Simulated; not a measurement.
**In3Se: properties of a relaxed candidate**

Aim: for this structure of In3Se, compute bands, density of states and charges, tighten the relaxation, test it by its phonons and see how the gap depends on the functional.

Program: an electronic-structure code. Level of theory: DFT PBE, scalar-relativistic, plane waves, PAW, unless a step names another level. These are calculated values, not measurements.

1 further run of the same task is left out (it didn't finish).

**1. The system as given**

It takes space group P-3m1 (No. 164, trigonal). Conventional cell: a = 4.016 Å, b = 4.016 Å, c = 8.227 Å, α = 90.00°, β = 90.00°, γ = 120.00°. In (site symmetry -3m) is surrounded by 6 In at 3.25 Å. Around In (site symmetry 3m) lie 3 Se at 2.95 Å and 3 In at 3.25 Å. Se (site symmetry -3m) is surrounded by 6 In at 2.95 Å.

Structure file:

```xyz
4
Lattice="4.0159 0.0000 0.0000 -2.0080 3.4779 0.0000 0.0000 0.0000 8.2266" Properties=species:S:1:pos:R:3 pbc="T T T"
In    0.0000    0.0000    4.1133
In    0.0000    2.3186    1.8289
In    2.0080    1.1593    6.3978
Se    0.0000    0.0000    0.0000
```

The cell was relaxed beforehand at this level, from a generated guess; it is a trial structure. At a tolerance of 0.05 Å it has space group P-3m1 (No. 164); it has 28.73 Å³/atom, an uncorrected energy of -0.17 eV/atom over the elements.

**2. Static run: bands, density of states and charges**

File input.yaml:

```yaml
crystal:
  lattice:
    - [4.0159310837, 0.0, 0.0]
    - [-2.0079655419, 3.4778983383, 0.0]
    - [0.0, 0.0, 8.2266367979]
  atoms:
    - { symbol: In, position: [0.0, 0.0, 0.5] }
    - { symbol: In, position: [0.3333333333, 0.6666666667, 0.222308766] }
    - { symbol: In, position: [0.6666666667, 0.3333333333, 0.777691234] }
    - { symbol: Se, position: [0.0, 0.0, 0.0] }
basis:
  ecutwfc: 420
kpoints:
  mp_grid: { grid: [12, 12, 6] }
  band_path:
    path:
      - [[0.0, 0.0, 0.0], [0.5, 0.0, 0.0], [0.33333333, 0.33333333, 0.0], [0.0, 0.0, 0.0], [0.0, 0.0, 0.5], [0.5, 0.0, 0.5], [0.33333333, 0.33333333, 0.5], [0.0, 0.0, 0.5]]
      - [[0.5, 0.0, 0.5], [0.5, 0.0, 0.0]]
      - [[0.33333333, 0.33333333, 0.5], [0.33333333, 0.33333333, 0.0]]
    npoints: 14
hamiltonian:
  xc: pbe
scf:
  occupations: { method: gaussian, width: 0.1 }
  n_extra_bands: 10
output:
  forces: true
  stress: true
  eigenvalues: true
  populations: true
  dos: { projected: true, de: 0.02, nscf_kmesh: { grid: [15, 15, 8] } }
  bader: true
  write_density: true
  write_potential: true
  elf: true
  volumetric_format: npy
```

On the command line:

```
$ dft run input.yaml --threads 1 --pin off --max-ram 2560MiB --backend cpu --events-out ev --progress --plain --runs-dir out
```

The program printed:

```text
Warning: RAYON_NUM_THREADS=1 ignored (pool sized by the plan → 1); use --threads N
scf.n_extra_bands = 10 over 28 filled bands (N_el = 55.0): the run solves 38 bands
Engine: dft, x86_64-unknown-linux-gnu
Pseudopotentials: kind: paw
Pseudopotential: In, paw, valence charge 13, recommended cutoff 420 eV (normal), In.paw
Pseudopotential: Se, paw, valence charge 16, recommended cutoff 420 eV (normal), Se.paw
Functional definition: PBE
  parameter kappa = 0.804
  parameter beta = 0.06672455060314922
  exchange = pbe_x(kappa = kappa, mu = beta*pi^2/3)
  correlation = pbe_c(beta = beta)
Crystal: 4 atoms, lattice volume = 114.901 Å³
Basis set: ecut = 420 eV, 2259 PW (Γ), exchange–correlation on 54×54×120 points (8 copies of the dense FFT grid, shifted against one another)
Bands: 38, of which v1, the nominal top of the filled ones, is band 28 counted from 1 (27 counted from 0)
Symmetry: 12 space group operations
Space group: P-3m1 (ITA 164), of the structure as read, at distance tolerance 4.9e-5 Å
k-points: 100 of 864
Non-local potential: In, projectors of the file, l = 0: 2, l = 1: 2, l = 2: 2, l = 3: 2
Non-local potential: Se, projectors of the file, l = 0: 2, l = 1: 2, l = 2: 3, l = 3: 1
PAW form: soft (Blöchl's): semilocal exchange-correlation on the pseudo side does not see the compensation charge
PAW one-centre angular grid: In, 590 points (default); XC on 64 Gauss nodes
PAW one-centre angular grid: Se, 590 points (default); XC on 64 Gauss nodes
Initial density: superposition of atomic densities (neutral atoms: chi_scale 0, normalization atom), corrected by the library's trained network
Initial wavefunctions: pseudopotential atomic-orbital guess
Functional: x = pbe(κ = 0.804, μ = 0.2195149727645171), c = pbe(β = 0.06672455060314922)
SCF iter   1: F=—  HF=-22263.311059 eV  |F-HF|=—  |Δ(HF+E_count)|=         —  Δρ=1.83e-3  dr2=5.48e-3  ethr=1.77e-3  ⟨swp⟩=7.8  Hψ=16997  notcnv=0  defer=80
preconditioner: auto → Kerker (q_TF=auto, 2.413 Å⁻¹)  [metal: Δε(μ)=0.059 eV  Ē_g=15.937 eV  σ=0.100 eV  W_gap=0.32  n_scr=36 (ndim 8)  ℏωp=23.2 eV  f_vac=0.001  D(μ)=1.98/eV (n_scr^D=4)]
SCF iter   2: F=—  HF=-22263.307759 eV  |F-HF|=—  |Δ(HF+E_count)|=   3.30e-3  Δρ=1.03e-3  dr2=1.92e-3  ethr=9.96e-6  ⟨swp⟩=2.0  Hψ=6401  notcnv=0  defer=97
SCF iter   3: F=—  HF=-22263.307663 eV  |F-HF|=—  |Δ(HF+E_count)|=   9.64e-5  Δρ=4.80e-4  dr2=3.49e-4  ethr=3.49e-6  ⟨swp⟩=2.8  Hψ=5684  notcnv=0  defer=97
SCF iter   4: F=—  HF=-22263.307629 eV  |F-HF|=—  |Δ(HF+E_count)|=   3.33e-5  Δρ=2.20e-4  dr2=9.31e-5  ethr=6.34e-7  ⟨swp⟩=2.8  Hψ=6074  notcnv=0  defer=97
SCF iter   5: F=—  HF=-22263.307637 eV  |F-HF|=—  |Δ(HF+E_count)|=   7.31e-6  Δρ=6.89e-5  dr2=2.38e-5  ethr=1.69e-7  ⟨swp⟩=2.0  Hψ=6103  notcnv=0  defer=97
SCF iter   6: F=—  HF=-22263.307634 eV  |F-HF|=—  |Δ(HF+E_count)|=   2.95e-6  Δρ=6.08e-5  dr2=6.34e-6  ethr=4.34e-8  ⟨swp⟩=2.0  Hψ=6060  notcnv=0  defer=97
SCF iter   7: F=—  HF=-22263.307632 eV  |F-HF|=—  |Δ(HF+E_count)|=   1.25e-6  Δρ=1.07e-5  dr2=7.16e-7  ethr=1.15e-8  ⟨swp⟩=2.0  Hψ=5592  notcnv=0  defer=97
SCF iter   8: F=-22263.307632 eV  HF=-22263.307632 eV  |F-HF|=3.92e-8  |Δ(HF+E_count)|=   5.32e-8  Δρ=4.46e-6  dr2=5.79e-8  ethr=1.82e-10  ⟨swp⟩=11.9  Hψ=26043  notcnv=0
SCF 1 converged in 8 iterations: F = -22263.307632 eV  dr2 = 5.79e-8
NSCF: frozen V_eff on 129 k-points
NSCF: frozen V_eff on 192 k-points
SCF converged after 8 iterations
Free energy (F): -22263.307632 eV
Harris-Foulkes:  -22263.307632 eV  (|F-HF|=3.92e-8)
Internal energy: -22263.297777 eV  (E = F + TS)
E sigma→0 (E₀):  -22263.302705 eV
Entropy (-TS):   -0.009855 eV (-2.464 meV/atom)
Fermi energy:    8.545454 eV
--- Per-component energies (eV) ---
  E_band       = -519.585704
  E_kinetic    = 839.459983
  E_local      = -6236.543123  (includes V_loc(G=0)·N_el)
  E_nonlocal   = 503.041818
  E_hartree    = 2723.828052
  E_xc         = -751.081409
  E_vxc        = -396.425541  (∫ρ·V_xc dr)
  E_paw        = -14367.001027  (= ΣΔE_a)
  E_vpaw       = -676.768662  (= ΣTr[D̂ρ^β])
  E_aug_tail   = -0.000521  (compensation charges beyond the density's cutoff)
  E_ewald      = -4975.001550
  E_smearing   = -0.009855  (= −TS)
  E_closure    = 0.000000  (closes the sum)
  Σ components = -22263.307632   (vs F -22263.307632, Δ=0.00e0)
--- Forces (eV/Å), atoms counted from 1 ---
  atom   1  In    -0.00000000     0.00000000     0.00000000
  atom   2  In     0.00000000    -0.00000000     0.00029696
  atom   3  In    -0.00000000     0.00000000    -0.00029696
  atom   4  Se    -0.00000000    -0.00000000     0.00000000
  max |Σ_I F_I| component: 9.25e-18 eV/Å
--- Stress (GPa, compression-positive) ---
       -0.002116      -0.000000      -0.000000
        0.000000      -0.002116       0.000000
       -0.000000       0.000000       0.001538
  P = ⅓ Tr σ = -0.0009 GPa (-0.009 kbar)
--- Band table (eV; the first three rows and the last of 100) ---
  k-point 0: bands = ["-39.3765", "-39.3671", "-39.3671", "-39.3348", "-39.3348", "-6.2209", "-6.2209", "-6.1414", "-6.1223", "-6.1223", "-6.0749", "-6.0749", "-6.0475", "-6.0278", "-6.0278", "-5.9709", "-5.9709", "-5.9693", "-5.8574", "-5.8574", "-5.1238", "0.9167", "1.4944", "6.4978", "6.8154", "6.9428", "6.9428", "11.9415", "12.2595", "12.4946", "12.4946", "12.7851", "12.7851", "14.9369", "14.9369", "15.2047", "15.9031", "16.5005"]
  k-point 1: bands = ["-39.3765", "-39.3671", "-39.3671", "-39.3348", "-39.3348", "-6.2194", "-6.2194", "-6.1412", "-6.1248", "-6.1248", "-6.0717", "-6.0717", "-6.0497", "-6.0302", "-6.0302", "-5.9724", "-5.9724", "-5.9660", "-5.8557", "-5.8557", "-5.1244", "0.6732", "1.8969", "5.5710", "6.9439", "6.9439", "7.7164", "11.2747", "12.3220", "12.3220", "13.0206", "13.0312", "13.0312", "14.7404", "14.7404", "15.2588", "15.9244", "16.4832"]
  k-point 2: bands = ["-39.3765", "-39.3671", "-39.3671", "-39.3348", "-39.3348", "-6.2163", "-6.2163", "-6.1408", "-6.1291", "-6.1291", "-6.0668", "-6.0668", "-6.0537", "-6.0342", "-6.0342", "-5.9755", "-5.9755", "-5.9597", "-5.8523", "-5.8523", "-5.1257", "0.4220", "2.6159", "4.5383", "6.9460", "6.9460", "8.6672", "10.5236", "12.1498", "12.1498", "13.4267", "13.4267", "14.0479", "14.3256", "14.3256", "15.4063", "15.7986", "16.4058"]
  k-point 99: bands = ["-39.3763", "-39.3672", "-39.3672", "-39.3346", "-39.3346", "-6.2904", "-6.1910", "-6.1910", "-6.1283", "-6.0870", "-6.0870", "-6.0643", "-6.0459", "-6.0284", "-6.0284", "-5.9709", "-5.9709", "-5.9233", "-5.9019", "-5.9019", "-4.0244", "3.1715", "3.1715", "3.7632", "5.5118", "5.5118", "5.9743", "8.0882", "9.4098", "9.4098", "9.9386", "9.9386", "14.5507", "14.5507", "14.6042", "15.6059", "18.1456", "18.2930"]
--- Löwdin populations: 4 sites ---
  site symbol       q [e]
     0     In     13.0016
     1     In     12.8806
     2     In     12.8806
     3     Se     16.1637
  spilling = 0.001335 (of n_electrons = 55.000000)
--- Bader charges: 4 sites ---
  site symbol  charge [e]  shift [e]
     0     In      0.0757     0.0000
     1     In      0.3827     0.0000
     2     In      0.3827     0.0000
     3     Se     -0.8412     0.0000
  estimated error of the sums over rays = 1.7e-4 e
```

It took 1.9 min on 1 thread of AMD EPYC 7R43 (Zen 3), shared host; peak memory 0.79 GiB.

By site:

```
atom  Löwdin electrons  Bader charge (e)  Bader volume (Å³)
 In1             13.00             +0.08               31.1
 In2             12.88             +0.38               27.3
 In3             12.88             +0.38               27.3
 Se4             16.16             -0.84               29.2
```

bands.tsv at the labelled points (eV, zero at the Fermi level; the bands nearest the Fermi level):

```
point  band 24  band 25  band 26  band 27  band 28  band 29  band 30  band 31
    Γ    -2.05    -1.73    -1.60    -1.60     3.40     3.71     3.95     3.95
    M    -4.26    -3.39    -3.05    -2.53     0.55     0.90     2.19     2.75
    K    -4.23    -3.79    -2.45    -2.45    -0.95    -0.95     1.37     3.33
    Γ    -2.05    -1.73    -1.60    -1.60     3.40     3.71     3.95     3.95
    A    -4.78    -1.60    -1.60     0.73     1.44     3.54     3.54     5.29
    L    -4.68    -2.87    -2.50    -1.59    -0.91    -0.21     1.51     2.98
    H    -4.78    -3.03    -3.03    -2.57    -0.46     0.86     0.86     1.39
    A    -4.78    -1.60    -1.60     0.73     1.44     3.54     3.54     5.29
    L    -4.68    -2.87    -2.50    -1.59    -0.91    -0.21     1.51     2.98
    M    -4.26    -3.39    -3.05    -2.53     0.55     0.90     2.19     2.75
    H    -4.78    -3.03    -3.03    -2.57    -0.46     0.86     0.86     1.39
    K    -4.23    -3.79    -2.45    -2.45    -0.95    -0.95     1.37     3.33
```

Counts of states by energy window (eV from the Fermi level), total and by projection:

```
from  to  total  In 5s  In 5p  Se 4p
  -8  -7   0.55   0.33   0.17   0.05
  -7  -6   1.42   0.71   0.35   0.33
  -6  -5   1.95   0.90   0.46   0.52
  -5  -4   1.62   0.63   0.44   0.52
  -4  -3   1.54   0.37   0.46   0.68
  -3  -2   2.71   0.44   0.86   1.37
  -2  -1   1.63   0.41   0.53   0.66
  -1   0   1.53   0.39   0.84   0.23
   0   1   1.81   0.36   1.18   0.20
   1   2   2.21   0.33   1.55   0.21
   2   3   2.35   0.28   1.64   0.25
   3   4   2.34   0.19   1.70   0.20
   4   5   2.52   0.21   1.71   0.19
   5   6   2.61   0.12   1.52   0.16
```

A further 42 or so states lie below the table's range.

Density in a lattice plane of the grid's cell (edges 4.02 and 8.23 Å, at 0.000 of the third edge), which holds In and Se.

Ten even steps from '0' (0.06 e/Å³) to '9' (45.34 e/Å³):
```
210000000001
000000000000
000000000000
000000000000
000000000000
000000000000
000000000000
000000000000
100000000000
210000000001
100000000000
000000000000
000000000000
000000000000
000000000000
000000000000
000000000000
000000000000
210000000001
930000000003
```
Columns run along the first of these edges and rows up along the second, over one cell in 12 and 20 even steps from the bottom left corner. Atoms in the plane (fractional): In at (0.00, 0.50), Se at (0.00, 0.00).

ELF in the same plane.

Values, 12 rows by 6 columns:
```
0.71 0.77 0.39 0.13 0.39 0.77
0.46 0.33 0.21 0.22 0.21 0.33
0.10 0.15 0.26 0.26 0.26 0.15
0.29 0.29 0.30 0.34 0.30 0.29
0.21 0.28 0.28 0.19 0.28 0.28
0.00 0.20 0.27 0.13 0.27 0.20
0.21 0.28 0.28 0.19 0.28 0.28
0.29 0.29 0.30 0.34 0.30 0.29
0.10 0.15 0.26 0.26 0.26 0.15
0.46 0.33 0.21 0.22 0.21 0.33
0.71 0.77 0.39 0.13 0.39 0.77
0.11 0.74 0.60 0.07 0.60 0.74
```
Columns run along the first of these edges and rows up along the second, over one cell in 6 and 12 even steps from the bottom left corner. Atoms in the plane (fractional): In at (0.00, 0.50), Se at (0.00, 0.00).

Both are smooth fields of the valence electrons: close to the nuclei they are not physical.

Outside the cores ELF peaks at 0.80 in the shell around Se, 0.9 Å from Se.

**3. The same system, input altered**

File input.yaml:

```yaml
crystal:
  lattice:
    - [4.0159310837, 0.0, 0.0]
    - [-2.0079655419, 3.4778983383, 0.0]
    - [0.0, 0.0, 8.2266367979]
  atoms:
    - { symbol: In, position: [0.0, 0.0, 0.5] }
    - { symbol: In, position: [0.3333333333, 0.6666666667, 0.222308766] }
    - { symbol: In, position: [0.6666666667, 0.3333333333, 0.777691234] }
    - { symbol: Se, position: [0.0, 0.0, 0.0] }
basis:
  ecutwfc: 420
  ecutrho_ratio: 2
kpoints:
  mp_grid: { grid: [12, 12, 6] }
hamiltonian:
  xc: pbe
scf:
  occupations: { method: gaussian, width: 0.1 }
  max_iter: 75
output:
  forces: true
  eigenvalues: true
  stress: true
```

On the command line:

```
$ dft run input.yaml --threads 1 --pin off --max-ram 2560MiB --backend cpu --events-out ev --progress --plain --runs-dir out
```

The program printed (excerpt; [...] marks lines left out):

```text
Warning: basis.ecutrho_ratio = 2 (ecutrho = 840 eV) is below the records' recommended 1680 eV
settings of this run that can trade accuracy for cost: basis.ecutrho_ratio < 4. Do not mix this run's numbers with those of runs without the same settings; the input reference describes each key
Warning: RAYON_NUM_THREADS=1 ignored (pool sized by the plan → 1); use --threads N
[...]
Pseudopotentials: kind: paw
Pseudopotential: In, paw, valence charge 13, recommended cutoff 420 eV (normal), In.paw
[...]
  atom   3  In    -0.00000000     0.00000000    -0.00061530
  atom   4  Se     0.00000000     0.00000000    -0.00000000
[...]
--- Stress (GPa, compression-positive) ---
        0.065658      -0.000000      -0.000000
       -0.000000       0.065658       0.000000
       -0.000000       0.000000       0.068855
  P = ⅓ Tr σ = 0.0667 GPa (0.667 kbar)
--- Band table (eV; the first three rows and the last of 100) ---
[...]
settings of this run that can trade accuracy for cost: basis.ecutrho_ratio < 4. Do not mix this run's numbers with those of runs without the same settings; the input reference describes each key
```

Run time: 39 s. Hardware: 1 thread of AMD EPYC 7R43 (Zen 3), shared host; peak memory 0.61 GiB.

**4. Checking the result**

The run converged and reported no error, with warnings (cutoff below recommended). Its log warns: «basis.ecutrho_ratio = 2 (ecutrho = 840 eV) is below the records' recommended 1680 eV»

Look at the input: basis.ecutrho_ratio is 2. The density cutoff must be at least four times the energy cutoff of the waves.

The way back: delete basis.ecutrho_ratio (the default then holds).

| run | ending | energy change | pressure (GPa) | gap (eV) | force (eV/Å) | cycles | time |
| --- | --- | --- | --- | --- | --- | --- | --- |
| step 2 | converged | 0 | 0.0 | 0.00 | 0.00 | 8 | 1.9 min |
| altered | converged | -1.1 meV/atom | 0.1 | 0.00 | 0.00 | 8 | 39 s |

Changing the numerical grids moves the energy by -1.1 meV/atom. The log warns that the cutoff is under what these potentials recommend, so the shift holds truncation error.

(Part 1 of 4 ends here.)
